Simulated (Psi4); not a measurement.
# H2Te (hydrogen telluride): BP86/def2-SVP (core potential, sweep point 2)

What is the vertical singlet–triplet gap of H2Te (hydrogen telluride) at BP86/def2-SVP (core potential, sweep point 2)? 

The results are computed with Psi4 1.11.

## Step 1: The structure to begin with

H2Te: 3 atoms, total charge 0, spin state singlet. SMILES: `[TeH2]`. Geometry: relaxed at PBE0-D4/def2-TZVP.

Bond lengths: Te1–H2 1.656 Å, Te1–H3 1.656 Å. Angles: H2–Te1–H3 90.4°.

## Step 2: A single-point energy at BP86/def2-SVP (core potential, sweep point 2)

job.py reads:

```python
import psi4

psi4.set_memory(1600000000)
psi4.set_num_threads(1)
psi4.set_output_file('psi4.out', False)

mol = psi4.geometry("""
0 1
Te     0.579000    -0.464000     0.259000
H      0.251700     1.159200     0.266100
H     -0.841600    -0.760100    -0.538300
units angstrom
symmetry c1
""")

psi4.set_options({
    'puream': True,
    'scf_type': 'pk',
    'dft_radial_points': 99,
    'dft_spherical_points': 590,
})

e = psi4.energy('bp86/def2-SVP')
print('E =', round(e, 9))
for k, v in sorted(psi4.core.scalar_variables().items()):
    print(f'{k:45s} {v:18.10f}')
```

On the command line:

```console
python job.py
```

psi4.out:

```text
Psi4 1.11 release

   => Loading Basis Set <=

    Name: DEF2-SVP
    Role: ORBITAL
    Keyword: BASIS

    !!!  WARNING: ECP capability is in beta. Please check occupations closely.  !!!

         ---------------------------------------------------------
                                   SCF
                              RKS Reference
                        1 Threads,   1525 MiB Core
         ---------------------------------------------------------

  ==> Geometry <==

    Molecular point group: c1
    Full point group: Cs

    Geometry (in Angstrom), charge = 0, multiplicity = 1:

       Center              X                  Y                   Z               Mass
    ------------   -----------------  -----------------  -----------------  -----------------
         TE           0.014619704796    -0.010188370957     0.000000000000   129.906222748000
         H           -0.270283879150     1.621002570611     0.000000000000     1.007825032230
         H           -1.614160907445    -0.307746058118    -0.000000000000     1.007825032230

  Running in c1 symmetry.

  Rotational constants: A =      6.24408  B =      6.05375  C =      3.07372 [cm^-1]
  Rotational constants: A = 187192.76638  B = 181486.79586  C =  92147.81306 [MHz]
  Nuclear repulsion =   15.565328682154320

  Charge       = 0
  Multiplicity = 1
  Electrons    = 26
  Nalpha       = 13
  Nbeta        = 13

  ==> Algorithm <==

  SCF Algorithm Type is PK.
  DIIS enabled.
  MOM disabled.
  Fractional occupation disabled.
  Guess Type is SAD.
  Energy threshold   = 1.00e-06
  Density threshold  = 1.00e-06
  Integral threshold = 1.00e-12

  ==> Primary Basis <==

  Basis Set: DEF2-SVP
    Blend: DEF2-SVP
    Number of shells: 16
    Number of basis functions: 36
    Number of Cartesian functions: 38
    Spherical Harmonics?: true
    Max angular momentum: 2

  Core potential: DEF2-SVP
    Number of shells: 4
    Number of ECP primitives: 18
    Number of ECP core electrons: 28
    Max angular momentum: 3

  ==> DFT Potential <==

   => LibXC <=

    Version 7.1.2

   => Composite Functional: BP86 <=

    BP86 GGA Exchange-Correlation Functional

    Deriv               =              1
    GGA                 =           TRUE
    Meta                =          FALSE

    Exchange Hybrid     =          FALSE
    MP2 Hybrid          =          FALSE

   => Exchange Functionals <=

    1.0000     XC_GGA_X_B88

   => Correlation Functionals <=

    1.0000     XC_GGA_C_P86

   => LibXC Density Thresholds  <==

    XC_GGA_C_P86:  1.00E-15
    XC_GGA_X_B88:  1.00E-15

   => Molecular Quadrature <=

    Radial Scheme          =       TREUTLER
    Pruning Scheme         =           NONE
    Nuclear Scheme         =       TREUTLER

    Blocking Scheme        =         OCTREE
    BS radius alpha        =              1
    Pruning alpha          =              1
    Radial Points          =             99
    Spherical Points       =            590
    Total Points           =         164446
    Total Blocks           =           1260
    Max Points             =            256
    Max Functions          =             36
    Weights Tolerance      =       1.00E-15

  ==> Integral Setup <==

  Using in-core PK algorithm.
   Calculation information:
      Number of atoms:                   3
      Number of AO shells:              16
      Number of primitives:             33
      Number of atomic orbitals:        38
      Number of basis functions:        36

      Integral cutoff                 1.00e-12
      Number of threads:                 1

  Performing in-core PK
  Using 444222 doubles for integral storage.
  We computed 9316 shell quartets total.
  Whereas there are 9316 unique shell quartets.

  ==> DiskJK: Disk-Based J/K Matrices <==

    J tasked:                  Yes
    K tasked:                   No
    wK tasked:                  No
    Memory [MiB]:              976
    Schwarz Cutoff:          1E-12

  Cached 100.0% of DFT collocation blocks in 0.164 [GiB].

  Minimum eigenvalue in the overlap matrix is 2.6141547367E-02.
  Reciprocal condition number of the overlap matrix is 7.0765223677E-03.
    Using symmetric orthogonalization.

  ==> Pre-Iterations <==

  SCF Guess: Superposition of Atomic Densities via on-the-fly atomic UHF (no occupation information).

   -------------------------
    Irrep   Nso     Nmo
   -------------------------
     A         36      36
   -------------------------
    Total      36      36
   -------------------------

  ==> Iterations <==

                        Total Energy        Delta E     RMS |[F,P]|

   @RKS iter SAD:  -267.14477967221404   -2.67145e+02   0.00000e+00
   @RKS iter   1:  -269.20206871243983   -2.05729e+00   1.20304e-02 DIIS/ADIIS
   @RKS iter   2:  -269.20519385123998   -3.12514e-03   1.31115e-02 DIIS/ADIIS
   @RKS iter   3:  -269.33083656929489   -1.25643e-01   1.26452e-03 DIIS/ADIIS
   @RKS iter   4:  -269.33244200809480   -1.60544e-03   5.83192e-04 DIIS/ADIIS
   @RKS iter   5:  -269.33283986299648   -3.97855e-04   1.81022e-05 DIIS
   @RKS iter   6:  -269.33284022864899   -3.65653e-07   4.47857e-06 DIIS
   @RKS iter   7:  -269.33284024965906   -2.10101e-08   3.85398e-07 DIIS
  Energy and wave function converged.

  ==> Post-Iterations <==

   Electrons on quadrature grid:
      Ntotal   =   26.0000001511 ; deviation = 1.511e-07

    Orbital Energies [Eh]
    ---------------------

    Doubly Occupied:

       1A     -6.047003     2A     -4.226046     3A     -4.222040
       4A     -4.209763     5A     -1.511316     6A     -1.509431
       7A     -1.498877     8A     -1.495597     9A     -1.493807
      10A     -0.597563    11A     -0.356147    12A     -0.307211
      13A     -0.201110

    Virtual:

      14A     -0.055095    15A     -0.019899    16A      0.210321
      17A      0.245179    18A      0.267974    19A      0.273337
      20A      0.297835    21A      0.302505    22A      0.309686
      23A      0.403931    24A      0.433396    25A      0.528261
      26A      0.676697    27A      1.308804    28A      1.378664
      29A      1.441351    30A      1.512939    31A      1.787119
      32A      1.796849    33A     18.486889    34A     18.868094
      35A     18.926578    36A     52.584708

    Final Occupation by Irrep:
              A
    DOCC [    13 ]
    NA   [    13 ]
    NB   [    13 ]

  @RKS Final Energy:  -269.33284024965906

   => Energetics <=

    Nuclear Repulsion Energy =             15.5653286821543198
    One-Electron Energy =                -499.3408537785407475
    Two-Electron Energy =                 236.0502522252119491
    DFT Exchange-Correlation Energy =     -21.6075673784845534
    Empirical Dispersion Energy =           0.0000000000000000
    VV10 Nonlocal Energy =                  0.0000000000000000
    Total Energy =                       -269.3328402496590570

Computation Completed

Properties will be evaluated at   0.000000,   0.000000,   0.000000 [a0]

Properties computed using the SCF density matrix

 Multipole Moments:

 ------------------------------------------------------------------------------------
     Multipole            Electronic (a.u.)      Nuclear  (a.u.)        Total (a.u.)
 ------------------------------------------------------------------------------------

 L = 1.  Multiply by 2.5417464519 to convert [e a0] to [Debye]
 Dipole X            :          2.7910066           -2.8980308           -0.1070243
 Dipole Y            :         -1.9450248            2.0196176            0.0745928
 Dipole Z            :         -0.0000043           -0.0000000           -0.0000043
 Magnitude           :                                                    0.1304541

 ------------------------------------------------------------------------------------

	total time  =          3 seconds =       0.05 minutes
```

On the terminal:

```text
E = -269.33284025
CURRENT ENERGY                                   -269.3328402497
CURRENT REFERENCE ENERGY                         -269.3328402497
DD SOLVATION ENERGY                                 0.0000000000
DFT FUNCTIONAL TOTAL ENERGY                      -269.3328402497
DFT TOTAL ENERGY                                 -269.3328402497
DFT VV10 ENERGY                                     0.0000000000
DFT XC ENERGY                                     -21.6075673785
GRID ELECTRONS ALPHA                               13.0000000755
GRID ELECTRONS BETA                                13.0000000755
GRID ELECTRONS TOTAL                               26.0000001511
NUCLEAR REPULSION ENERGY                           15.5653286822
ONE-ELECTRON ENERGY                              -499.3408537785
PCM POLARIZATION ENERGY                             0.0000000000
PE ENERGY                                           0.0000000000
SCF ITERATION ENERGY                             -269.3328402497
SCF ITERATIONS                                      7.0000000000
SCF TOTAL ENERGY                                 -269.3328402497
TWO-ELECTRON ENERGY                               236.0502522252
XC GRID RADIAL POINTS                              99.0000000000
XC GRID SPHERICAL POINTS                          590.0000000000
XC GRID TOTAL POINTS                           164446.0000000000
```

Wall time 4.2 s (1 thread of Intel Xeon Platinum 8259CL at 2.50GHz (Skylake/Cascade Lake), shared host); peak memory 0.38 GiB.

## Step 3: The triplet, same level

job.py reads:

```python
import psi4

psi4.set_memory('1600 MB')
psi4.set_num_threads(1)
psi4.set_output_file('h2te.out', False)

geom = psi4.geometry("""
0 3
Te     0.579000    -0.464000     0.259000
H      0.251700     1.159200     0.266100
H     -0.841600    -0.760100    -0.538300
units angstrom
symmetry c1
""")

options = {'reference': 'uks', 'puream': True, 'scf_type': 'pk', 'dft_radial_points': 99, 'dft_spherical_points': 590, 'maxiter': 150}
psi4.set_options(options)

E = psi4.energy('bp86/def2-SVP')
print('E =', round(E, 9))
```

On the command line:

```console
python job.py
```

h2te.out:

```text
Psi4 1.11 release

   => Loading Basis Set <=

    Name: DEF2-SVP
    Role: ORBITAL
    Keyword: BASIS

    !!!  WARNING: ECP capability is in beta. Please check occupations closely.  !!!

         ---------------------------------------------------------
                                   SCF
                              UKS Reference
                        1 Threads,   1525 MiB Core
         ---------------------------------------------------------

  ==> Geometry <==

    Molecular point group: c1
    Full point group: Cs

    Geometry (in Angstrom), charge = 0, multiplicity = 3:

       Center              X                  Y                   Z               Mass
    ------------   -----------------  -----------------  -----------------  -----------------
         TE           0.014619704796    -0.010188370957     0.000000000000   129.906222748000
         H           -0.270283879150     1.621002570611     0.000000000000     1.007825032230
         H           -1.614160907445    -0.307746058118    -0.000000000000     1.007825032230

  Running in c1 symmetry.

  Rotational constants: A =      6.24408  B =      6.05375  C =      3.07372 [cm^-1]
  Rotational constants: A = 187192.76638  B = 181486.79586  C =  92147.81306 [MHz]
  Nuclear repulsion =   15.565328682154320

  Charge       = 0
  Multiplicity = 3
  Electrons    = 26
  Nalpha       = 14
  Nbeta        = 12

  ==> Algorithm <==

  SCF Algorithm Type is PK.
  DIIS enabled.
  MOM disabled.
  Fractional occupation disabled.
  Guess Type is SAD.
  Energy threshold   = 1.00e-06
  Density threshold  = 1.00e-06
  Integral threshold = 1.00e-12

  ==> Primary Basis <==

  Basis Set: DEF2-SVP
    Blend: DEF2-SVP
    Number of shells: 16
    Number of basis functions: 36
    Number of Cartesian functions: 38
    Spherical Harmonics?: true
    Max angular momentum: 2

  Core potential: DEF2-SVP
    Number of shells: 4
    Number of ECP primitives: 18
    Number of ECP core electrons: 28
    Max angular momentum: 3

  ==> DFT Potential <==

   => LibXC <=

    Version 7.1.2

   => Composite Functional: BP86 <=

    BP86 GGA Exchange-Correlation Functional

    Deriv               =              1
    GGA                 =           TRUE
    Meta                =          FALSE

    Exchange Hybrid     =          FALSE
    MP2 Hybrid          =          FALSE

   => Exchange Functionals <=

    1.0000     XC_GGA_X_B88

   => Correlation Functionals <=

    1.0000     XC_GGA_C_P86

   => LibXC Density Thresholds  <==

    XC_GGA_C_P86:  1.00E-15
    XC_GGA_X_B88:  1.00E-15

   => Molecular Quadrature <=

    Radial Scheme          =       TREUTLER
    Pruning Scheme         =           NONE
    Nuclear Scheme         =       TREUTLER

    Blocking Scheme        =         OCTREE
    BS radius alpha        =              1
    Pruning alpha          =              1
    Radial Points          =             99
    Spherical Points       =            590
    Total Points           =         164446
    Total Blocks           =           1260
    Max Points             =            256
    Max Functions          =             36
    Weights Tolerance      =       1.00E-15

  ==> Integral Setup <==

  Using in-core PK algorithm.
   Calculation information:
      Number of atoms:                   3
      Number of AO shells:              16
      Number of primitives:             33
      Number of atomic orbitals:        38
      Number of basis functions:        36

      Integral cutoff                 1.00e-12
      Number of threads:                 1

  Performing in-core PK
  Using 444222 doubles for integral storage.
  We computed 9316 shell quartets total.
  Whereas there are 9316 unique shell quartets.

  ==> DiskJK: Disk-Based J/K Matrices <==

    J tasked:                  Yes
    K tasked:                   No
    wK tasked:                  No
    Memory [MiB]:              976
    Schwarz Cutoff:          1E-12

  Cached 100.0% of DFT collocation blocks in 0.164 [GiB].

  Minimum eigenvalue in the overlap matrix is 2.6141547367E-02.
  Reciprocal condition number of the overlap matrix is 7.0765223677E-03.
    Using symmetric orthogonalization.

  ==> Pre-Iterations <==

  SCF Guess: Superposition of Atomic Densities via on-the-fly atomic UHF (no occupation information).

   -------------------------
    Irrep   Nso     Nmo
   -------------------------
     A         36      36
   -------------------------
    Total      36      36
   -------------------------

  ==> Iterations <==

                        Total Energy        Delta E     RMS |[F,P]|

   @UKS iter SAD:  -267.14477967221404   -2.67145e+02   0.00000e+00
   @UKS iter   1:  -269.09563335427924   -1.95085e+00   1.00992e-02 ADIIS/DIIS
   @UKS iter   2:  -269.13035995624801   -3.47266e-02   9.28266e-03 ADIIS/DIIS
   @UKS iter   3:  -269.18889653280581   -5.85366e-02   9.69125e-04 ADIIS/DIIS
   @UKS iter   4:  -269.18939016048449   -4.93628e-04   7.36779e-04 ADIIS/DIIS
   @UKS iter   5:  -269.19017127645543   -7.81116e-04   1.75401e-04 ADIIS/DIIS
   @UKS iter   6:  -269.19021549785572   -4.42214e-05   4.29115e-05 DIIS
   @UKS iter   7:  -269.19021794703428   -2.44918e-06   7.33035e-06 DIIS
   @UKS iter   8:  -269.19021801890580   -7.18715e-08   1.86263e-06 DIIS
   @UKS iter   9:  -269.19021802447980   -5.57401e-09   3.94242e-07 DIIS
  Energy and wave function converged.

  ==> Post-Iterations <==

   Electrons on quadrature grid:
      Nalpha   =   14.0000000838 ; deviation = 8.379e-08
      Nbeta    =   12.0000000665 ; deviation = 6.645e-08
      Ntotal   =   26.0000001502 ; deviation = 1.502e-07

   @Spin Contamination Metric:   1.715907893E-03
   @S^2 Expected:                2.000000000E+00
   @S^2 Observed:                2.001715908E+00
   @S   Expected:                1.000000000E+00
   @S   Observed:                1.000000000E+00

    Orbital Energies [Eh]
    ---------------------

    Alpha Occupied:

       1A     -6.081898     2A     -4.261899     3A     -4.251553
       4A     -4.249133     5A     -1.544134     6A     -1.541101
       7A     -1.539345     8A     -1.532592     9A     -1.530601
      10A     -0.631597    11A     -0.363219    12A     -0.323442
      13A     -0.266468    14A     -0.072486

    Alpha Virtual:

      15A     -0.038486    16A      0.170253    17A      0.232737
      18A      0.251312    19A      0.251347    20A      0.255767
      21A      0.261192    22A      0.266542    23A      0.387860
      24A      0.410988    25A      0.503294    26A      0.664024
      27A      1.315790    28A      1.375003    29A      1.436660
      30A      1.517881    31A      1.784249    32A      1.793881
      33A     18.438241    34A     18.837894    35A     18.898657
      36A     52.550443

    Beta Occupied:

       1A     -6.078262     2A     -4.256352     3A     -4.249701
       4A     -4.245647     5A     -1.536425     6A     -1.535254
       7A     -1.531545     8A     -1.528927     9A     -1.527256
      10A     -0.602170    11A     -0.337325    12A     -0.297495

    Beta Virtual:

      13A     -0.211032    14A     -0.029316    15A     -0.008030
      16A      0.212328    17A      0.254229    18A      0.270815
      19A      0.280431    20A      0.294558    21A      0.301488
      22A      0.302123    23A      0.418242    24A      0.439655
      25A      0.544547    26A      0.699643    27A      1.341649
      28A      1.408117    29A      1.469555    30A      1.548236
      31A      1.814281    32A      1.827303    33A     18.451758
      34A     18.842478    35A     18.907783    36A     52.554708

    Final Occupation by Irrep:
              A
    DOCC [    12 ]
    SOCC [     2 ]
    NA   [    14 ]
    NB   [    12 ]

  @UKS Final Energy:  -269.19021802447980

   => Energetics <=

    Nuclear Repulsion Energy =             15.5653286821543198
    One-Electron Energy =                -498.4772630225769490
    Two-Electron Energy =                 235.3492400295788798
    DFT Exchange-Correlation Energy =     -21.6275237136360374
    Empirical Dispersion Energy =           0.0000000000000000
    VV10 Nonlocal Energy =                  0.0000000000000000
    Total Energy =                       -269.1902180244798046

  UHF NO Occupations:
  HONO-2 :   12  A 1.9994767
  HONO-1 :   13  A 1.0000000
  HONO-0 :   14  A 1.0000000
  LUNO+0 :   15  A 0.0005233
  LUNO+1 :   16  A 0.0001708
  LUNO+2 :   17  A 0.0001320
  LUNO+3 :   18  A 0.0000137

Computation Completed

Properties will be evaluated at   0.000000,   0.000000,   0.000000 [a0]

Properties computed using the SCF density matrix

 Multipole Moments:

 ------------------------------------------------------------------------------------
     Multipole            Electronic (a.u.)      Nuclear  (a.u.)        Total (a.u.)
 ------------------------------------------------------------------------------------

 L = 1.  Multiply by 2.5417464519 to convert [e a0] to [Debye]
 Dipole X            :          2.9214547           -2.8980308            0.0234239
 Dipole Y            :         -2.0362328            2.0196176           -0.0166152
 Dipole Z            :         -0.0000012           -0.0000000           -0.0000012
 Magnitude           :                                                    0.0287183

 ------------------------------------------------------------------------------------

	total time  =          4 seconds =       0.07 minutes
```

On the terminal:

```text
E = -269.190218024
```

Wall time 5.7 s (1 thread of Intel Xeon Platinum 8259CL at 2.50GHz (Skylake/Cascade Lake), shared host); peak memory 0.38 GiB.

## Step 4: Results

At BP86/def2-SVP (core potential, sweep point 2):

```
                                        quantity          value
                           singlet: total energy  -269.33284 Eh
                          singlet: dipole moment         0.33 D
                            singlet: HOMO energy       -5.47 eV
                            singlet: LUMO energy       -1.50 eV
                          singlet: HOMO–LUMO gap        3.97 eV
                           triplet: total energy  -269.19022 Eh
                          triplet: dipole moment         0.07 D
     triplet: HOMO energy (highest over α and β)       -1.97 eV
                                   triplet: ⟨S²⟩          2.002
vertical energy of the triplet above the singlet       3.881 eV
```

**Reading.** At this shape the triplet lies 3.88 eV (89 kcal/mol) above the singlet.
